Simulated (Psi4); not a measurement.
# BHLYP/cc-pVDZ run of BSiN2H5 (SMILES N[SiH]1BN1)

Aim: the vertical ionisation energy of BSiN2H5 at BHLYP/cc-pVDZ, from 2 runs. 

The calculation is run with Psi4 1.11.

## 1. The structure to begin with

BSiN2H5 has 9 atoms, charge 0, and is taken as a singlet. SMILES: `N[SiH]1BN1`. The shape is that of a PBE0-D4/def2-TZVP optimisation. This is one conformer, not always the lowest.

Bond lengths: N1–Si2 1.702 Å, Si2–B3 1.914 Å, Si2–N4 1.755 Å, B3–N4 1.389 Å, N1–H5 1.006 Å, N1–H6 1.005 Å, Si2–H7 1.482 Å, B3–H8 1.190 Å, N4–H9 1.011 Å. Some angles: N1–Si2–B3 127.2°, N1–Si2–N4 121.8°, B3–Si2–N4 44.2°, Si2–B3–N4 61.8°, Si2–N4–B3 74.0°, N1–Si2–H7 105.5°, B3–Si2–H7 127.1°, N4–Si2–H7 113.4°, Si2–N1–H5 122.6°, Si2–N1–H6 123.2°.

## 2. Energy and forces at BHLYP/cc-pVDZ

Contents of calc.in:

```
memory 2200 MB

molecule {
  0 1
  N
  Si 1 1.70207
  B 2 1.914206 1 127.23337
  N 3 1.389339 2 61.77956 1 99.73395
  H 1 1.00553 2 122.55607 4 -107.4643
  H 1 1.005143 5 112.85974 2 -166.95653
  H 2 1.482017 1 105.47236 6 -170.86196
  H 3 1.190185 4 134.38438 2 178.29311
  H 4 1.010714 3 135.16131 8 -0.87641
  symmetry c1
  no_reorient
  no_com
}

set basis cc-pVDZ
set puream true
set e_convergence 1e-09
set d_convergence 1e-08
set scf_type pk
set dft_radial_points 99
set dft_spherical_points 590

e, wfn = gradient('bhhlyp', return_wfn=True)
print_variables()
```

Run with:

```bash
$ psi4 calc.in calc.out -n 1
```

calc.out, cut to the lines that bear on the results:

```text
[...]
  Running in c1 symmetry.
[...]
  Nuclear repulsion =  149.962672959193355
[...]
  Multiplicity = 1
[...]
  Nalpha       = 19
  Nbeta        = 19
[...]
    Number of basis functions: 85
[...]
   @RKS iter   1:  -426.51159234845534   -2.89229e-01   9.32739e-03 DIIS/ADIIS
[...]
   @RKS iter  12:  -426.79713542897576   -2.72848e-12   3.09122e-09 DIIS
[...]
    Orbital Energies [Eh]
    ---------------------
    Doubly Occupied:
       1A    -67.166110     2A    -14.792494     3A    -14.782641
       4A     -7.079139     5A     -5.617860     6A     -3.882995
       7A     -3.881211     8A     -3.880048     9A     -0.980664
      10A     -0.955928    11A     -0.652419    12A     -0.571818
      13A     -0.555515    14A     -0.497520    15A     -0.442497
      16A     -0.400721    17A     -0.350416    18A     -0.332957
      19A     -0.275569
[...]
  @RKS Final Energy:  -426.79713542897576
   => Energetics <=
    Nuclear Repulsion Energy =            149.9626729591933554
    One-Electron Energy =                -884.2273006521774050
    Two-Electron Energy =                 328.5061441495465147
    DFT Exchange-Correlation Energy =     -21.0386518855382469
    Empirical Dispersion Energy =           0.0000000000000000
    VV10 Nonlocal Energy =                  0.0000000000000000
    Total Energy =                       -426.7971354289757642
[...]
 Multipole Moments:
 ------------------------------------------------------------------------------------
     Multipole            Electronic (a.u.)      Nuclear  (a.u.)        Total (a.u.)
 ------------------------------------------------------------------------------------
 L = 1.  Multiply by 2.5417464519 to convert [e a0] to [Debye]
 Dipole X            :         -0.2373483            0.8197576            0.5824093
 Dipole Y            :         -0.9872028            1.1019657            0.1147630
 Dipole Z            :          1.6077843           -2.1668282           -0.5590438
 Magnitude           :                                                    0.8154147
[...]
  -Total Gradient:
     Atom            X                  Y                   Z
    ------   -----------------  -----------------  -----------------
       1        0.000990510680    -0.000402160199     0.008381974773
       2        0.006990948816    -0.006880987044    -0.002127668698
       3       -0.005300644790     0.000433484805    -0.001687457444
       4       -0.004418607439     0.006002897185    -0.005142019854
       5       -0.000654974552     0.000426510765     0.000333102746
       6       -0.000318196288    -0.000235436231     0.000334025761
       7        0.000471371031     0.000053355647    -0.000029105093
       8        0.000492614745    -0.000279833626     0.000110588781
       9        0.001746723297     0.000886812570    -0.000169440644
[...]
```

Run time: 41 s. Hardware: 1 thread of Intel Xeon Platinum 8259CL at 2.50GHz (Skylake/Cascade Lake), shared host; peak memory 1.5 GiB.

## 3. The doublet cation: the energy at UBHLYP/cc-pVDZ

Contents of calc.py:

```python
import psi4

psi4.set_memory('2200 MB')
psi4.set_num_threads(1)
psi4.core.set_output_file('psi4.out', False)

geom = psi4.geometry("""
1 2
N     -0.637800     1.588100     0.218200
Si     0.258900     0.175500     0.530500
B     -0.233900    -1.625800     0.110200
N      0.650500    -0.971600    -0.738400
H     -0.221300     2.503300     0.212900
H     -1.561800     1.577300    -0.177300
H      1.441200     0.620900     1.305200
H     -0.741300    -2.702400     0.114400
H      1.134000    -1.211600    -1.592900
symmetry c1
no_reorient
no_com
""")

psi4.set_options({
    'basis': 'cc-pVDZ',
    'reference': 'uks',
    'puream': True,
    'e_convergence': 1e-09,
    'd_convergence': 1e-08,
    'scf_type': 'pk',
    'dft_radial_points': 99,
    'dft_spherical_points': 590,
    'maxiter': 100,
})

result, w = psi4.energy("bhhlyp", molecule=geom, return_wfn=True)
psi4.oeprop(w, "LOWDIN_CHARGES", "MAYER_INDICES", "WIBERG_LOWDIN_INDICES", title="BHHLYP")
print('E =', round(result, 9))
```

Run with:

```bash
$ python calc.py
```

psi4.out, cut to the lines that bear on the results:

```text
[...]
  Running in c1 symmetry.
[...]
  Nuclear repulsion =  149.962674332369971
[...]
  Multiplicity = 2
[...]
  Nalpha       = 19
  Nbeta        = 18
[...]
    Number of basis functions: 85
[...]
   @UKS iter   1:  -426.26353746642849   -4.11742e-02   8.25270e-03 ADIIS/DIIS
[...]
   @UKS iter  18:  -426.47790809394689   -3.92220e-12   4.30804e-09 DIIS
[...]
   @S^2 Observed:                7.654527330E-01
[...]
    Orbital Energies [Eh]
    ---------------------
    Alpha Occupied:
       1A    -67.430585     2A    -15.048413     3A    -15.037159
       4A     -7.353020     5A     -5.882237     6A     -4.148042
       7A     -4.145689     8A     -4.143620     9A     -1.238694
      10A     -1.202403    11A     -0.912619    12A     -0.807382
      13A     -0.791415    14A     -0.743001    15A     -0.679878
      16A     -0.646313    17A     -0.593431    18A     -0.587849
      19A     -0.558920
    Alpha Virtual:
      20A     -0.188885    21A     -0.145310    22A     -0.098572
      23A     -0.083736    24A     -0.041266    25A     -0.029819
[...]
  @UKS Final Energy:  -426.47790809394689
   => Energetics <=
    Nuclear Repulsion Energy =            149.9626743323699714
    One-Electron Energy =                -874.7908307161799257
    Two-Electron Energy =                 319.2106128745416527
    DFT Exchange-Correlation Energy =     -20.8603645846785426
    Empirical Dispersion Energy =           0.0000000000000000
    VV10 Nonlocal Energy =                  0.0000000000000000
    Total Energy =                       -426.4779080939468940
  UHF NO Occupations:
  HONO-2 :   17  A 1.9993571
  HONO-1 :   18  A 1.9936034
[...]
 Multipole Moments:
 ------------------------------------------------------------------------------------
     Multipole            Electronic (a.u.)      Nuclear  (a.u.)        Total (a.u.)
 ------------------------------------------------------------------------------------
 L = 1.  Multiply by 2.5417464519 to convert [e a0] to [Debye]
 Dipole X            :         -4.9787519            4.9034614           -0.0752905
 Dipole Y            :          1.0796498           -1.0752542            0.0043956
 Dipole Z            :         -8.0771774            7.9347710           -0.1424063
 Magnitude           :                                                    0.1611445
[...]
```

The script printed:

```text
E = -426.477908094
```

It took 45 s on 1 thread of Intel Xeon Platinum 8259CL at 2.50GHz (Skylake/Cascade Lake), shared host; peak memory 1.5 GiB.

## 4. Outcome

At BHLYP/cc-pVDZ:

| quantity | value |
| --- | --- |
| singlet BSiN2H5: total energy | -426.79714 Eh |
| singlet BSiN2H5: dipole moment | 2.07 D |
| singlet BSiN2H5: HOMO energy | -7.50 eV |
| singlet BSiN2H5: LUMO energy | 1.28 eV |
| singlet BSiN2H5: HOMO–LUMO gap | 8.77 eV |
| singlet BSiN2H5: largest force on an atom | 0.516 eV/Å |
| doublet cation: total energy | -426.47791 Eh |
| doublet cation: HOMO energy (highest over α and β) | -14.43 eV |
| doublet cation: LUMO energy (lowest over α and β) | -9.88 eV |
| doublet cation: ⟨S²⟩ | 0.765 |
| vertical ionisation energy (to the doublet cation) | 8.687 eV |

In words: The vertical ionisation energy comes to 8.69 eV (838 kJ/mol). The largest force (singlet BSiN2H5) is 0.52 eV/Å: the shape isn't a stationary point for this species at this level. The negative HOMO energy of the first species, 7.50 eV, lies 1.19 eV below that difference.
